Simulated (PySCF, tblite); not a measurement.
# C₂H₂BrF₂ radical: geometry, infrared bands and EPR parameters

What infrared bands and EPR parameters should C₂H₂BrF₂ radical (`F[C](F)CBr`) show?

Computed with tblite 0.8.0 and PySCF 2.14.0, with density-fitted response routines of our own, on a single molecule in the gas phase. Atoms count from 0, in the outputs and in this text.

## 1. Starting geometry

7 atoms, charge 0, multiplicity 2; geometry from: force field or distance geometry start.

Bonds of the start (Å): F0–C1 1.41, C1–F2 1.40, C1–C3 1.53, C3–Br4 1.94, C3–H5 1.09, C3–H6 1.12.

## 2. Relaxing the molecule with GFN2-xTB

Job settings and geometry (Å):

```
{"job": {"kind": "relax", "xc": "GFN2-xTB", "basis": "xTB"}, "charge": 0, "multiplicity": 2}
F      1.202900    -0.697200     1.053500
C      0.751400    -0.602200    -0.283400
F      1.555400     0.406800    -0.819800
C     -0.668100    -0.046300    -0.162100
Br    -0.481100     1.662700     0.733200
H     -1.185200     0.017900    -1.116900
H     -1.172000    -0.736800     0.568400
```

Run with:

```bash
$ OMP_NUM_THREADS=1 python probes_run.py task.json out
```

This one command runs all jobs of the session in turn.

The program printed:

```text
step      E/eV     max force
  0    -510.03186    3.887
  1    -510.32766    1.988
  2    -510.46166    1.069
  3    -510.52139    0.979
  4    -510.60605    1.041
  5    -510.69433    1.110
  6    -510.77706    1.778
  7    -510.85453    1.014
  8    -510.96049    1.281
  9    -511.00242    0.959
 10    -511.06521    0.520
 11    -511.09790    0.671
 12    -511.12974    0.381
 13    -511.13557    0.154
 14    -511.13778    0.141
 15    -511.13931    0.151
 16    -511.14185    0.197
 17    -511.14403    0.172
 18    -511.14530    0.109
 19    -511.14595    0.106
 20    -511.14660    0.106
 21    -511.14710    0.056
 22    -511.14736    0.046
 23    -511.14752    0.043
 24    -511.14769    0.045
 25    -511.14786    0.039
 26    -511.14794    0.018
 27    -511.14796    0.018
 28    -511.14799    0.018
 29    -511.14805    0.031
 30    -511.14816    0.044
 31    -511.14833    0.050
 32    -511.14851    0.043
 33    -511.14865    0.039
 34    -511.14879    0.045
 35    -511.14896    0.052
 36    -511.14917    0.048
 37    -511.14931    0.028
 38    -511.14935    0.006
```

The steps of the relaxation: (not every step is listed)

| step | energy from step 0 (eV) | largest force (eV/Å) |
| --- | --- | --- |
| 0 | 0.0000 | 3.8874 |
| 1 | -0.2958 | 1.9879 |
| 2 | -0.4298 | 1.0694 |
| 3 | -0.4895 | 0.9788 |
| 4 | -0.5742 | 1.0406 |
| 5 | -0.6625 | 1.1099 |
| 6 | -0.7452 | 1.7777 |
| 7 | -0.8227 | 1.0140 |
| 8 | -0.9286 | 1.2811 |
| 10 | -1.0333 | 0.5203 |
| 12 | -1.0979 | 0.3811 |
| 14 | -1.1059 | 0.1413 |
| 16 | -1.1100 | 0.1974 |
| 18 | -1.1134 | 0.1093 |
| 20 | -1.1147 | 0.1056 |
| 22 | -1.1155 | 0.0460 |
| 24 | -1.1158 | 0.0453 |
| 26 | -1.1161 | 0.0181 |
| 28 | -1.1161 | 0.0177 |
| 30 | -1.1163 | 0.0443 |
| 32 | -1.1166 | 0.0428 |
| 33 | -1.1168 | 0.0394 |
| 34 | -1.1169 | 0.0453 |
| 35 | -1.1171 | 0.0523 |
| 36 | -1.1173 | 0.0484 |
| 37 | -1.1175 | 0.0279 |
| 38 | -1.1175 | 0.0064 |

Close pairs (by a distance rule), those that changed most:

| bond | before (Å) | after (Å) | change (Å) |
| --- | --- | --- | --- |
| C3–Br4 | 1.938 | 3.033 | +1.094 |
| C1–C3 | 1.529 | 1.322 | -0.208 |
| F0–C1 | 1.414 | 1.319 | -0.095 |
| C1–F2 | 1.397 | 1.319 | -0.078 |
| C3–H6 | 1.124 | 1.073 | -0.051 |
| C3–H5 | 1.088 | 1.073 | -0.015 |

The end geometry stands in the next job.

## 3. Vibrational analysis with GFN2-xTB

Job settings and geometry (Å):

```
{"job": {"kind": "ir", "xc": "GFN2-xTB", "basis": "xTB"}, "charge": 0, "multiplicity": 2}
F      1.400117    -0.922325     0.915955
C      0.756346    -0.415863    -0.118318
F      1.624287     0.018766    -1.011878
C     -0.558126    -0.352797    -0.240375
Br    -1.025669     2.363695     1.024545
H     -1.000328     0.060865    -1.126310
H     -1.193294    -0.747436     0.529304
```

The program printed:

```text
mode    cm-1     km/mol
  1      41.7      2.05
  2      57.0      0.61
  3     100.2      2.39
  4     385.9      0.23
  5     479.2     13.03
  6     534.1     22.95
  7     724.8      0.68
  8     863.0     64.50
  9     921.6      7.56
 10     921.9    101.79
 11    1219.3    251.85
 12    1330.3     13.03
 13    1704.8    584.51
 14    3144.5     17.63
 15    3191.5      1.60
```

Which atoms move in the most intense modes:

| cm⁻¹ | km/mol | atoms |
| --- | --- | --- |
| 479 | 13.0 | F2 38 %, F0 38 %, C3 11 % |
| 534 | 22.9 | C1 81 % |
| 863 | 64.5 | H5 41 %, H6 41 %, C3 18 % |
| 922 | 101.8 | F0 32 %, F2 28 %, C3 26 % |
| 1219 | 251.8 | C1 69 %, F2 11 %, F0 11 % |
| 1330 | 13.0 | H5 44 %, H6 44 % |
| 1705 | 584.5 | C1 59 %, C3 36 % |
| 3144 | 17.6 | H6 48 %, H5 47 % |

The optimised geometry no longer has the bonds of the starting formula, so what follows describes that rearranged structure.

## 4. EPR parameters: B3LYP/def2-TZVP-core+pcH-1

Settings changed since step 3:

```diff
@@ -1,2 +1,2 @@
-{"job": {"kind": "ir", "xc": "GFN2-xTB", "basis": "xTB"}, "charge": 0, "multiplicity": 2}
+{"job": {"kind": "epr", "basis": "pcH-1"}, "charge": 0, "multiplicity": 2}
 F      1.400117    -0.922325     0.915955
```

Method: UKS B3LYP, def2-TZVP-core on Br, pcH-1 on C F H, non-relativistic, mean-field spin-orbit, GIAO.

The program printed:

```text
UKS, coarse grid
  cycle   1  E = -2851.08339257  |g| = 1.62e+00
  cycle   2  E = -2850.67152293  |g| = 1.14e+00
  cycle   3  E = -2850.86059591  |g| = 8.03e-01
  cycle   4  E = -2851.22200449  |g| = 2.75e-01
  cycle   5  E = -2851.24964594  |g| = 9.25e-02
  cycle   6  E = -2851.25300924  |g| = 4.76e-02
  cycle   7  E = -2851.25433595  |g| = 1.52e-02
  cycle   8  E = -2851.25463775  |g| = 8.31e-03
  cycle   9  E = -2851.25476771  |g| = 4.10e-03
  cycle  10  E = -2851.25490448  |g| = 2.93e-03
  cycle  11  E = -2851.25501055  |g| = 2.25e-03
  cycle  12  E = -2851.25502583  |g| = 1.64e-03
  cycle  13  E = -2851.25505453  |g| = 9.10e-04
  cycle  14  E = -2851.25505779  |g| = 6.07e-04
UKS, final grid
  cycle   1  E = -2851.25495891  |g| = 3.08e-04
  cycle   2  E = -2851.25495925  |g| = 2.92e-04
  cycle   3  E = -2851.25495939  |g| = 1.89e-04
  cycle   4  E = -2851.25495966  |g| = 1.37e-04
  cycle   5  E = -2851.25495985  |g| = 9.92e-05
  cycle   6  E = -2851.25495993  |g| = 5.88e-05
  cycle   7  E = -2851.25495996  |g| = 3.52e-05
  cycle   8  E = -2851.25495997  |g| = 1.98e-05
  cycle   9  E = -2851.25495997  |g| = 6.65e-06
E = -2851.25495997 Eh   <S^2> = 0.7535 (exact 0.7500)
g shifts (ppm)      1          2          3
  rmc          -299       -299       -299
  gc            -38         84         79
  oz_so          12    1071027    1128711
  total        -323    1070812    1128494
hyperfine (MHz)  atom isotope    a_iso     a_fc   dipolar eigenvalues
    0   19F      23.92      23.92    -47.29    -42.15     89.45
    1   13C       8.99       8.99    -14.68    -13.49     28.17
    2   19F      23.89      23.89    -47.25    -42.10     89.35
    3   13C      16.51      16.51     -8.39     -7.25     15.64
    4  79Br     -63.40     -63.40   -617.72   -617.30   1235.02
    5    1H      -0.42      -0.42     -5.81     -0.97      6.77
    6    1H      -0.50      -0.50     -5.80     -0.96      6.77
```

Run time: 63 s. Hardware: 1 thread of Arm Neoverse V1, shared host; peak memory 0.9 GiB.

Principal g values 2.00200, 3.07313, 3.13081; g(iso) = 2.73531, against 2.00232 for a free electron. They are not to be trusted: the run shows nearly degenerate orbitals, where second-order g theory doesn't apply.

Hyperfine couplings, nucleus by nucleus at this fixed geometry (no averaging over rotations):

| nuclei | isotope | a(iso) (MHz) | a(iso) (G, at g = 2.0023) | largest dipolar term (MHz) |
| --- | --- | --- | --- | --- |
| Br4 | 79Br | -63.4 | -22.6 | 1235.0 |
| F0 | 19F | 23.9 | 8.5 | 89.4 |
| F2 | 19F | 23.9 | 8.5 | 89.3 |
| C3 | 13C | 16.5 | 5.9 | 15.6 |
| C1 | 13C | 9.0 | 3.2 | 28.2 |
| H6 | 1H | -0.5 | -0.2 | 6.8 |
| H5 | 1H | -0.4 | -0.2 | 6.8 |

Mulliken spin populations:

| atom | value (e) |
| --- | --- |
| F0 | 0.01 |
| C1 | 0.12 |
| F2 | 0.01 |
| C3 | 0.04 |
| Br4 | 0.81 |
| H5 | 0.00 |
| H6 | 0.00 |

The fields below are evaluated on a grid from the run's orbitals.

ELF in a plane through or near 3 of the atoms.

Values, 10 rows by 14 columns:
```
0.00 0.00 0.00 0.00 0.00 0.00 0.00 0.00 0.00 0.02 0.02 0.01 0.00 0.00
0.00 0.00 0.00 0.00 0.00 0.00 0.00 0.01 0.21 0.55 0.56 0.31 0.05 0.00
0.00 0.00 0.00 0.00 0.00 0.00 0.00 0.02 0.55 0.86 0.81 0.68 0.28 0.02
0.00 0.00 0.00 0.00 0.02 0.04 0.06 0.04 0.45 0.49 0.50 0.39 0.61 0.11
0.00 0.00 0.00 0.00 0.05 0.35 0.59 0.76 0.14 0.62 0.52 0.86 0.67 0.12
0.00 0.00 0.00 0.00 0.06 0.38 0.62 0.64 0.55 0.10 0.60 0.70 0.39 0.03
0.00 0.00 0.00 0.00 0.09 0.74 0.76 0.17 0.60 0.07 0.01 0.05 0.01 0.01
0.00 0.00 0.00 0.00 0.05 0.46 0.51 0.37 0.15 0.02 0.00 0.00 0.00 0.00
0.00 0.00 0.00 0.00 0.00 0.04 0.14 0.08 0.02 0.00 0.00 0.00 0.00 0.00
0.00 0.00 0.00 0.00 0.00 0.00 0.00 0.00 0.00 0.00 0.00 0.00 0.00 0.00
```
The map spans 10.1 Å across and 7.9 Å up, centred on the molecule. Atoms in the plane (x, y in Å): C1 (-0.9, 0.2), C3 (0.2, -0.7), Br4 (2.4, 1.3).

On the surface of density 0.002 e/bohr³ the electrostatic potential runs from -0.68 V near Br4 to 1.55 V near H5.

The spin density lies nearest to Br4 78 %; C1 10 %; C3 6 %.

## 5. What came out

| quantity | value |
| --- | --- |
| strongest single infrared mode (GFN2-xTB) | 1705 cm⁻¹, 585 km/mol |
| zero-point energy (GFN2-xTB) | 22.3 kcal/mol |
| g(iso) (B3LYP) | 2.73531 |
| ⟨S²⟩ | 0.753 (exact 0.75) |
| largest a(iso) | 79Br on Br4, -63.4 MHz |
| potential on the surface of density 0.002 e/bohr³, 1st and 99th percentile | -0.68 V and 1.55 V |
| property runs in this session | 1, of which 0 failed and 1 gave unsound results |

**Reading.** Over 38 steps the energy fell by 1.117 eV; of the close pairs, C3–Br4 changed most, 1.938 to 3.033 Å. The frame itself reshapes: C3···Br4 goes from 1.94 to 3.03 Å. No mode is imaginary among the 15: a minimum at this level. The strongest single mode, at 1705 cm⁻¹, moves mainly C1 and C3. Unscaled tight-binding wavenumbers are off by several per cent, some by more. Its intensities can rank the bands wrongly. The structure rearranged or came apart on optimisation; the results belong to the end geometry, not to the formula as drawn. Most of the unpaired spin sits on Br4 (0.81 e). The isotropic g lies 733.0 ppt above the free-electron value. These values are not to be trusted: the run shows nearly degenerate orbitals, where second-order g theory doesn't apply. The hyperfine terms hold no scalar relativity, which the heavier nuclei need. Their spin-orbit part is missing too, as the state is near-degenerate. The conformer search found further structures of the same energy, which may be mirror or relabelled copies of this one.
